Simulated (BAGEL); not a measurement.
# PBE0/cc-pVDZ (density fitting with cc-pvqz-jkfit) run of C2H8OSi (SMILES CC[SiH2]O)

What is the energy change on altering one bond length of C2H8OSi at PBE0/cc-pVDZ (density fitting with cc-pvqz-jkfit)? 

The calculation is run with BAGEL 1.2.2.

2 further runs of the same task are left out: 1 that didn't finish, 1 set aside as unsound or not needed.

### Step 1. Starting point

The species is C2H8OSi (12 atoms), meant as a singlet with charge 0. As SMILES, `CC[SiH2]O`. The coordinates come from a PBE0-D4/def2-TZVP relaxation. This is one conformer, not always the lowest.

Bond lengths: C1–C2 1.526 Å, C2–Si3 1.868 Å, Si3–O4 1.653 Å, C1–H5 1.094 Å, C1–H6 1.093 Å, C1–H7 1.093 Å, C2–H8 1.096 Å, C2–H9 1.097 Å, Si3–H10 1.494 Å, Si3–H11 1.484 Å, O4–H12 0.957 Å. Some angles: C1–C2–Si3 113.6°, C2–Si3–O4 112.4°, C1–C2–H8 110.5°, C1–C2–H9 110.5°, Si3–C2–H8 108.4°, Si3–C2–H9 107.5°, C2–C1–H5 111.5°, C2–C1–H6 111.3°, C2–C1–H7 111.8°, C2–Si3–H10 108.7°.

### Step 2. The energy at PBE0/cc-pVDZ (density fitting with cc-pvqz-jkfit)

The input, input.json:

```json
{ "bagel": [

{
  "title": "molecule",
  "basis": "cc-pvdz.json",
  "df_basis": "cc-pvqz-jkfit",
  "angstrom": "true",
  "geometry": [
    { "atom": "C", "xyz": [      -1.462000,      -0.315100,      -0.130400 ] },
    { "atom": "C", "xyz": [      -0.193100,      -0.595200,       0.670600 ] },
    { "atom": "Si", "xyz": [       1.348100,       0.138200,      -0.088600 ] },
    { "atom": "O", "xyz": [       1.258000,       1.782700,      -0.229600 ] },
    { "atom": "H", "xyz": [      -1.384700,      -0.701300,      -1.150800 ] },
    { "atom": "H", "xyz": [      -1.659100,       0.758300,      -0.198700 ] },
    { "atom": "H", "xyz": [      -2.341400,      -0.775300,       0.326800 ] },
    { "atom": "H", "xyz": [      -0.292100,      -0.210900,       1.691700 ] },
    { "atom": "H", "xyz": [      -0.031100,      -1.675800,       0.767200 ] },
    { "atom": "H", "xyz": [       1.555800,      -0.473500,      -1.435500 ] },
    { "atom": "H", "xyz": [       2.530600,      -0.124900,       0.769100 ] },
    { "atom": "H", "xyz": [       0.748100,       2.137600,      -0.957900 ] }
  ]
},

{ "title": "ks", "xc_func": "pbe0", "charge": 0 },

{ "title": "print", "file": "orbitals.molden", "orbitals": "true" }

]}
```

The basis set cc-pVDZ is read from a file made from the Basis Set Exchange's data (not shown).

On the command line:

```console
BAGEL_NUM_THREADS=1 BAGEL input.json > input.out
```

Standard output:

```text
* using 1 threads per process

  ===============================================================
  ===============================================================

  *** Geometry ***

  { "atom" : "C", "xyz" : [     -2.762780,     -0.595453,     -0.246420 ] },
  { "atom" : "C", "xyz" : [     -0.364906,     -1.124765,      1.267250 ] },
  { "atom" : "Si", "xyz" : [      2.547540,      0.261160,     -0.167430 ] },
  { "atom" : "O", "xyz" : [      2.377275,      3.368815,     -0.433881 ] },
  { "atom" : "H", "xyz" : [     -2.616704,     -1.325265,     -2.174697 ] },
  { "atom" : "H", "xyz" : [     -3.135245,      1.432979,     -0.375489 ] },
  { "atom" : "H", "xyz" : [     -4.424605,     -1.465105,      0.617562 ] },
  { "atom" : "H", "xyz" : [     -0.551989,     -0.398543,      3.196850 ] },
  { "atom" : "H", "xyz" : [     -0.058770,     -3.166803,      1.449798 ] },
  { "atom" : "H", "xyz" : [      2.940036,     -0.894785,     -2.712702 ] },
  { "atom" : "H", "xyz" : [      4.782141,     -0.236027,      1.453388 ] },
  { "atom" : "H", "xyz" : [      1.413704,      4.039479,     -1.810169 ] },

  Number of auxiliary basis functions:      874

  Since a DF basis is specified, we compute 2- and 3-index integrals:
    o Being stored without compression. Storage requirement is 0.070 GB

  Number of basis functions:      100
  Number of electrons      :       42

    * METHOD: MOLECULE                             1.31

  *** Kohn-Sham DFT ***

    * Removing 23272 points whose weight is below 1.00e-10
    * Grid points: 155600

  === Nuclear Repulsion ===
   176.4240781653

       - DIIS with orbital gradients will be used.

  === KS iteration (pbe0 / cc-pvdz.json) ===
      0       -413.59622764          0.08539769           0.89
      1       -372.48151090          0.16515285           0.83
      2       -379.11471321          0.18821160           0.83
      3       -408.10275183          0.15320368           0.84
      4       -428.29661550          0.10315975           0.83
      5       -441.53096142          0.07058871           0.85
      6       -445.30856272          0.01542369           0.83
      7       -445.35800038          0.01204481           0.85
      8       -445.46936495          0.00308601           0.83
      9       -445.47590785          0.00074459           0.83
     10       -445.47623211          0.00018267           0.83
     11       -445.47625470          0.00004847           0.82
     12       -445.47625647          0.00000915           0.83
     13       -445.47625652          0.00000337           0.85
     14       -445.47625653          0.00000053           0.83
     15       -445.47625653          0.00000019           0.83
     16       -445.47625653          0.00000007           0.83
     17       -445.47625653          0.00000002           0.83
     18       -445.47625653          0.00000001           0.83
    * SCF iteration converged.

    * Permanent dipole moment:
           (    0.555119,     0.126376,     0.269820) a.u.

    * METHOD: KS                                  17.66

    * METHOD: PRINT                                0.02

  ===============================================================
```

It took 20 s on 1 thread of Intel Xeon Platinum 8259CL at 2.50GHz (Skylake/Cascade Lake), shared host; peak memory 0.71 GiB.

### Step 3. The distorted shape at the same level

The input, job.json:

```json
{ "bagel": [

{
  "title": "molecule",
  "basis": "cc-pvdz.json",
  "df_basis": "cc-pvqz-jkfit",
  "angstrom": true,
  "geometry": [
    { "atom": "C", "xyz": [   -2.477139,   -0.091016,   -0.771212 ] },
    { "atom": "C", "xyz": [   -0.193100,   -0.595200,    0.670600 ] },
    { "atom": "Si", "xyz": [    1.348100,    0.138200,   -0.088600 ] },
    { "atom": "O", "xyz": [    1.258000,    1.782700,   -0.229600 ] },
    { "atom": "H", "xyz": [   -2.399839,   -0.477216,   -1.791612 ] },
    { "atom": "H", "xyz": [   -2.674239,    0.982384,   -0.839512 ] },
    { "atom": "H", "xyz": [   -3.356539,   -0.551216,   -0.314012 ] },
    { "atom": "H", "xyz": [   -0.292100,   -0.210900,    1.691700 ] },
    { "atom": "H", "xyz": [   -0.031100,   -1.675800,    0.767200 ] },
    { "atom": "H", "xyz": [    1.555800,   -0.473500,   -1.435500 ] },
    { "atom": "H", "xyz": [    2.530600,   -0.124900,    0.769100 ] },
    { "atom": "H", "xyz": [    0.748100,    2.137600,   -0.957900 ] }
  ]
},
{ "title": "ks", "xc_func": "pbe0" },
{ "title": "print", "file": "orbitals.molden", "orbitals": true }

]}
```

The basis set cc-pVDZ is read from a file made from the Basis Set Exchange's data (not shown).

On the command line:

```console
BAGEL_NUM_THREADS=1 BAGEL job.json > job.out
```

Standard output:

```text
* using 1 threads per process

  ===============================================================
  ===============================================================

  *** Geometry ***

  { "atom" : "C", "xyz" : [     -4.681114,     -0.171995,     -1.457379 ] },
  { "atom" : "C", "xyz" : [     -0.364906,     -1.124765,      1.267250 ] },
  { "atom" : "Si", "xyz" : [      2.547540,      0.261160,     -0.167430 ] },
  { "atom" : "O", "xyz" : [      2.377275,      3.368815,     -0.433881 ] },
  { "atom" : "H", "xyz" : [     -4.535038,     -0.901808,     -3.385656 ] },
  { "atom" : "H", "xyz" : [     -5.053579,      1.856437,     -1.586448 ] },
  { "atom" : "H", "xyz" : [     -6.342939,     -1.041647,     -0.593397 ] },
  { "atom" : "H", "xyz" : [     -0.551989,     -0.398543,      3.196850 ] },
  { "atom" : "H", "xyz" : [     -0.058770,     -3.166803,      1.449798 ] },
  { "atom" : "H", "xyz" : [      2.940036,     -0.894785,     -2.712702 ] },
  { "atom" : "H", "xyz" : [      4.782141,     -0.236027,      1.453388 ] },
  { "atom" : "H", "xyz" : [      1.413704,      4.039479,     -1.810169 ] },

  Number of auxiliary basis functions:      874

  Since a DF basis is specified, we compute 2- and 3-index integrals:
    o Being stored without compression. Storage requirement is 0.070 GB

  Number of basis functions:      100
  Number of electrons      :       42

    * METHOD: MOLECULE                             1.32

  *** Kohn-Sham DFT ***

    * Removing 20955 points whose weight is below 1.00e-10
    * Grid points: 157917

  === Nuclear Repulsion ===
   159.4302409926

       - DIIS with orbital gradients will be used.

  === KS iteration (pbe0 / cc-pvdz.json) ===
      0       -403.62859340          0.08018520           0.89
      1       -237.36030415          0.12082317           0.84
      2       -355.99554056          0.10296224           0.84
      3       -420.52121993          0.09000735           0.86
      4       -433.98976605          0.07668296           0.85
      5       -442.95890866          0.04631302           0.90
      6       -444.93170412          0.02016615           0.84
      7       -444.83897854          0.02157711           0.84
      8       -445.29250706          0.00523688           0.84
      9       -445.31238494          0.00160690           0.85
     10       -445.31431680          0.00045985           0.86
     11       -445.31446914          0.00016410           0.84
     12       -445.31448917          0.00003196           0.85
     13       -445.31448999          0.00000997           0.84
     14       -445.31449006          0.00000502           0.84
     15       -445.31449008          0.00000093           0.85
     16       -445.31449008          0.00000153           0.86
     17       -445.31449008          0.00000014           0.84
     18       -445.31449008          0.00000012           0.84
     19       -445.31449008          0.00000003           0.84
     20       -445.31449008          0.00000003           0.86
     21       -445.31449008          0.00000001           0.84
    * SCF iteration converged.

    * Permanent dipole moment:
           (    0.566211,     0.108426,     0.311213) a.u.

    * METHOD: KS                                  20.51

    * METHOD: PRINT                                0.02

  ===============================================================
```

Wall time 22 s (1 thread of Intel Xeon Platinum 8259CL at 2.50GHz (Skylake/Cascade Lake), shared host); peak memory 0.72 GiB.

### Step 4. Summary of results

At PBE0/cc-pVDZ (density fitting with cc-pvqz-jkfit):

```
                                                         quantity          value
                                        first shape: total energy  -445.47626 Eh
                                       first shape: dipole moment         1.60 D
                                         first shape: HOMO energy       -7.86 eV
                                         first shape: LUMO energy        0.97 eV
                                       first shape: HOMO–LUMO gap        8.83 eV
                                    distorted shape: total energy  -445.31449 Eh
                                   distorted shape: dipole moment         1.67 D
                                     distorted shape: HOMO energy       -6.97 eV
                                     distorted shape: LUMO energy       -2.72 eV
                                   distorted shape: HOMO–LUMO gap        4.25 eV
energy change with the C1–C2 bond stretched from 1.526 to 2.748 Å       4.402 eV
```

What this shows: With the C1–C2 bond stretched from 1.526 to 2.748 Å the energy rises by 4.40 eV (425 kJ/mol). The first shape isn't relaxed at this level, so the change isn't measured from a minimum. A restricted reference can't describe the breaking bond well at this length.
